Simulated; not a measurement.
# C5H10S (thiane): r2SCAN/6-31G(d) (spherical functions)

Aim: the electronic atomisation energy of C5H10S (thiane) at r2SCAN/6-31G* (spherical functions), from 4 runs. 

The results are computed with an electronic-structure code.

29 further runs of the same task are left out: 29 set aside as unsound or not needed. Runs told in other sessions of the task aren't counted.

## (1) The system as given

C5H10S has 16 atoms, charge 0, and is taken as a singlet. SMILES: `C1CCSCC1`. The coordinates come from a PBE0-D4/def2-TZVP relaxation. This is one conformer, not always the lowest.

Bond lengths: C1–C2 1.523 Å, C2–C3 1.518 Å, C3–S4 1.805 Å, S4–C5 1.805 Å, C1–C6 1.523 Å, C5–C6 1.518 Å, C1–H7 1.094 Å, C1–H8 1.098 Å, C2–H9 1.095 Å, C2–H10 1.096 Å, C3–H11 1.092 Å, C3–H12 1.095 Å, C5–H13 1.095 Å, C5–H14 1.092 Å, C6–H15 1.096 Å, C6–H16 1.095 Å. Some angles: C1–C2–C3 112.6°, C2–C1–C6 113.2°, C2–C3–S4 112.7°, C3–S4–C5 98.0°, S4–C5–C6 112.7°, C1–C6–C5 112.6°, C1–C2–H9 109.7°, C1–C2–H10 109.5°, C3–C2–H9 109.0°, C3–C2–H10 108.9°.

## (2) The energy at r2SCAN/6-31G(d) (spherical functions)

run.yaml

```yaml
crystal:
  periodic: [false, false, false]
  atoms:
    - {symbol: C, position_ang: [-0.398760, -0.017830, 1.126410]}
    - {symbol: C, position_ang: [1.071790, -0.296150, 0.844950]}
    - {symbol: C, position_ang: [1.296880, -0.907950, -0.526420]}
    - {symbol: S, position_ang: [0.739300, 0.163020, -1.867850]}
    - {symbol: C, position_ang: [-0.957030, 0.410440, -1.303460]}
    - {symbol: C, position_ang: [-1.031310, 0.934030, 0.119910]}
    - {symbol: H, position_ang: [-0.506890, 0.391650, 2.134830]}
    - {symbol: H, position_ang: [-0.950800, -0.966620, 1.117870]}
    - {symbol: H, position_ang: [1.643940, 0.634730, 0.917590]}
    - {symbol: H, position_ang: [1.467470, -0.976990, 1.606950]}
    - {symbol: H, position_ang: [2.358650, -1.083230, -0.711850]}
    - {symbol: H, position_ang: [0.786590, -1.874030, -0.605850]}
    - {symbol: H, position_ang: [-1.504860, -0.533680, -1.395820]}
    - {symbol: H, position_ang: [-1.401590, 1.116260, -2.008200]}
    - {symbol: H, position_ang: [-2.082070, 1.099260, 0.383240]}
    - {symbol: H, position_ang: [-0.531290, 1.907100, 0.167690]}
basis:
  gaussian: {orbitals: 6-31G_st_-spherical.json}
accuracy: high
output: {orbitals: {seedname: orbitals}}
hamiltonian: {xc: r2scan}
```

The basis set 6-31G* is read from a file made from the Basis Set Exchange's data (not shown).

Run with:

```bash
$ dft run run.yaml --threads 1 --pin off --max-ram 3480MiB --events-out events.jsonl --progress --plain --runs-dir runs
```

Standard output:

```text
Warning: RAYON_NUM_THREADS=1 ignored (pool sized by the plan → 1); use --threads N
Functional definition: r2SCAN
  name "r2SCAN"
  parameter k0 = 0.174
  parameter k1 = 0.065
  parameter a1 = 4.9479
  exchange = r2scan_x(k0 = k0, k1 = k1, a1 = a1)
  correlation = r2scan_c
2807 factors; integrals over basis functions are off by at most 4.1e-9 eV
mean field evaluation 1: about -16169.8921 eV, gradient 6.1e1 eV
mean field evaluation 2: about -16159.6075 eV, gradient 8.8e1 eV
mean field evaluation 4: about -16179.1774 eV, gradient 1.8e0 eV
mean field evaluation 8: about -16179.1698 eV, gradient 6.5e-2 eV
mean field evaluation 16: about -16179.1699 eV, gradient 3.6e-6 eV
mean field -16179.16985888 eV, -594.5735256785 hartree, gradient 4.0e-8 eV, S^2 0.000000; 0 other end points of the search recorded, 0 dependent functions left out
reference -16179.16985950 eV, -594.5735257014 hartree; 28, 28 occupied and 80, 80 virtual orbitals, 2807 factors
Total energy: -16179.16985950 eV, -594.5735257014 hartree
```

Wall time 26 s (1 thread of Arm Neoverse V1, shared host); peak memory 0.45 GiB.

## (3) The C atom, same level

in.yaml

```yaml
basis:
  gaussian: {orbitals: 6-31G_st_-spherical.json}
crystal:
  periodic: [false, false, false]
  atoms:
    - {symbol: C, position_ang: [0.000000, 0.000000, 0.000000]}
magnetization: {spin_polarized: true, initial_magnetization: 2}
hamiltonian: {xc: r2scan}
accuracy: high
```

The basis set 6-31G* is read from a file made from the Basis Set Exchange's data (not shown).

Run the same way, it converges to -37.81920 Eh (log not shown).

## (4) The H atom at the same level

in.yaml

```yaml
crystal:
  periodic: [false, false, false]
  atoms:
    - {symbol: H, position_ang: [0.000000, 0.000000, 0.000000]}
basis:
  gaussian:
    orbitals: "6-31G*"
accuracy: high
hamiltonian:
  xc: r2scan
magnetization:
  spin_polarized: true
  initial_magnetization: 1
```

Run the same way, it converges to -0.49823 Eh (log not shown).

## (5) The S atom, same level

run.yaml

```yaml
crystal:
  periodic: [false, false, false]
  atoms:
    - symbol: S
      position_ang: [0.000000, 0.000000, 0.000000]
basis:
  gaussian:
    orbitals: 6-31G_st_-spherical.json
total_charge: 0
magnetization:
  spin_polarized: true
  initial_magnetization: 2
accuracy: high
hamiltonian:
  xc: {name: r2SCAN}
```

The basis set 6-31G* is read from a file made from the Basis Set Exchange's data (not shown).

Run the same way, it converges to -398.05480 Eh (log not shown).

## (6) Results

Level: r2SCAN/6-31G* (spherical functions).

| quantity | value |
| --- | --- |
| molecule: total energy | -594.57353 Eh |
| molecule: HOMO energy | -5.07 eV |
| molecule: LUMO energy | 0.84 eV |
| molecule: HOMO–LUMO gap | 5.91 eV |
| C atom: total energy | -37.81920 Eh |
| C atom: ⟨S²⟩ | 2.004 |
| H atom: total energy | -0.49823 Eh |
| H atom: ⟨S²⟩ | 0.750 |
| S atom: total energy | -398.05480 Eh |
| S atom: ⟨S²⟩ | 2.004 |
| electronic atomisation energy | 66.408 eV |

**Reading.** Taking the molecule apart into free atoms costs 66.41 eV (6407 kJ/mol), before zero-point energy and without spin-orbit coupling.
